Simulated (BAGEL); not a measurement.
**KLi (SMILES [Li][K]): PBE0/def2-TZVP (density fitting with qzvpp-jkfit)**

What is the energy change on altering one bond length of KLi at PBE0/def2-TZVP (density fitting with qzvpp-jkfit)? 

The results are computed with BAGEL 1.2.2.

16 further runs of the same task are left out: 16 set aside as unsound or not needed. Runs told in other sessions of the task aren't counted.

## (1) Starting point

KLi has 2 atoms, charge 0, and is taken as a singlet. As SMILES, `[Li][K]`. Geometry: the measured bond length.

Bond lengths: Li1–K2 3.270 Å.

## (2) A single-point energy at PBE0/def2-TZVP (density fitting with qzvpp-jkfit)

The input, input.json:

```json
{ "bagel" : [

{
  "title" : "molecule",
  "basis" : "def2-tzvp.json",
  "df_basis" : "qzvpp-jkfit",
  "angstrom" : true,
  "geometry" : [
    { "atom" : "Li", "xyz" : [       0.000000,       0.000000,       0.000000 ] },
    { "atom" : "K", "xyz" : [       0.000000,       0.000000,       3.270000 ] }
  ]
},

{
  "title" : "ks",
  "xc_func" : "pbe0"
},

{
  "title" : "print",
  "file" : "orbitals.molden",
  "orbitals" : true
}

]}
```

The basis set def2-TZVP is read from a file made from the Basis Set Exchange's data (not shown).

The run is started by

```console
$ BAGEL_NUM_THREADS=1 BAGEL input.json > input.out
```

Standard output:

```text
* using 1 threads per process

  ===============================================================
  ===============================================================

  *** Geometry ***

  { "atom" : "Li", "xyz" : [      0.000000,      0.000000,      0.000000 ] },
  { "atom" : "K", "xyz" : [      0.000000,      0.000000,      6.179404 ] },

  Number of auxiliary basis functions:      211

  Since a DF basis is specified, we compute 2- and 3-index integrals:
    o Being stored without compression. Storage requirement is 0.004 GB

  Number of basis functions:       47
  Number of electrons      :       22

    * METHOD: MOLECULE                             0.06

  *** Kohn-Sham DFT ***

    * Removing 1919 points whose weight is below 1.00e-10
    * Grid points: 27893

  === Nuclear Repulsion ===
     9.2241899108

       - DIIS with orbital gradients will be used.

  === KS iteration (pbe0 / def2-tzvp.json) ===
      0       -588.06692285          0.06427127           0.06
      1       -572.28965341          0.17458817           0.05
      2       -590.78701521          0.08930040           0.05
      3       -590.77461661          0.14730712           0.05
      4       -604.63942430          0.12372149           0.05
      5       -597.75268088          0.21541177           0.05
      6       -606.42655641          0.05518427           0.05
      7       -607.01546007          0.02306568           0.05
      8       -607.19009059          0.00981080           0.05
      9       -607.22703781          0.00303869           0.05
     10       -607.22890586          0.00067249           0.05
     11       -607.22920190          0.00009135           0.05
     12       -607.22920550          0.00001997           0.05
     13       -607.22920574          0.00000346           0.05
     14       -607.22920575          0.00000061           0.05
     15       -607.22920575          0.00000006           0.05
     16       -607.22920575          0.00000002           0.05
     17       -607.22920575          0.00000001           0.05
    * SCF iteration converged.

    * Permanent dipole moment:
           (   -0.000000,    -0.000000,    -1.297586) a.u.

    * METHOD: KS                                   0.95

    * METHOD: PRINT                                0.01

  ===============================================================
```

Wall time 1.1 s (1 thread of Arm Neoverse N1, shared host).

## (3) The distorted shape

The input, calc.json:

```json
{ "bagel" : [

{
  "title" : "molecule",
  "basis" : "def2-tzvp.json",
  "df_basis" : "qzvpp-jkfit",
  "angstrom" : true,
  "geometry" : [
    { "atom" : "Li", "xyz" : [    0.000000,    0.000000,   -0.981000 ] },
    { "atom" : "K", "xyz" : [    0.000000,    0.000000,    3.270000 ] }
  ]
},
{ "title" : "ks", "xc_func" : "pbe0", "charge" : 0 },
{ "title" : "print", "file" : "orbitals.molden", "orbitals" : true }

]}
```

The basis set def2-TZVP is read from a file made from the Basis Set Exchange's data (not shown).

The run is started by

```console
$ BAGEL_NUM_THREADS=1 BAGEL calc.json > calc.out
```

Standard output:

```text
* using 1 threads per process

  ===============================================================
  ===============================================================

  *** Geometry ***

  { "atom" : "Li", "xyz" : [      0.000000,      0.000000,     -1.853821 ] },
  { "atom" : "K", "xyz" : [      0.000000,      0.000000,      6.179404 ] },

  Number of auxiliary basis functions:      211

  Since a DF basis is specified, we compute 2- and 3-index integrals:
    o Being stored without compression. Storage requirement is 0.004 GB

  Number of basis functions:       47
  Number of electrons      :       22

    * METHOD: MOLECULE                             0.05

  *** Kohn-Sham DFT ***

    * Removing 1560 points whose weight is below 1.00e-10
    * Grid points: 28252

  === Nuclear Repulsion ===
     7.0955307006

       - DIIS with orbital gradients will be used.

  === KS iteration (pbe0 / def2-tzvp.json) ===
      0       -587.72567234          0.06354428           0.06
      1       -569.55235400          0.16458903           0.05
      2       -590.51043163          0.08564228           0.05
      3       -589.33652140          0.12862454           0.05
      4       -606.34993231          0.05344650           0.05
      5       -606.75233329          0.03475863           0.05
      6       -607.19203664          0.01045024           0.05
      7       -607.22031173          0.00207831           0.05
      8       -607.22155200          0.00103379           0.05
      9       -607.22175948          0.00014328           0.05
     10       -607.22177795          0.00003316           0.05
     11       -607.22177898          0.00001456           0.05
     12       -607.22177917          0.00000325           0.05
     13       -607.22177918          0.00000029           0.05
     14       -607.22177918          0.00000003           0.05
     15       -607.22177918          0.00000000           0.05
    * SCF iteration converged.

    * Permanent dipole moment:
           (   -0.000000,    -0.000000,    -1.591518) a.u.

    * METHOD: KS                                   0.87

    * METHOD: PRINT                                0.01

  ===============================================================
```

Run time: 1.1 s. Hardware: 1 thread of Arm Neoverse N1, shared host.

## (4) Outcome

At PBE0/def2-TZVP (density fitting with qzvpp-jkfit):

| quantity | value |
| --- | --- |
| first shape: total energy | -607.22921 Eh |
| first shape: dipole moment | 3.30 D |
| first shape: HOMO energy | -3.30 eV |
| first shape: LUMO energy | -1.22 eV |
| first shape: HOMO–LUMO gap | 2.08 eV |
| distorted shape: total energy | -607.22178 Eh |
| distorted shape: dipole moment | 4.05 D |
| distorted shape: HOMO energy | -3.10 eV |
| distorted shape: LUMO energy | -1.53 eV |
| distorted shape: HOMO–LUMO gap | 1.57 eV |
| energy change with the Li1–K2 bond stretched from 3.270 to 4.251 Å | 0.202 eV |

**Reading.** With the Li1–K2 bond stretched from 3.270 to 4.251 Å the energy rises by 0.20 eV (4.7 kcal/mol). The first shape isn't relaxed at this level, so the change isn't measured from a minimum.
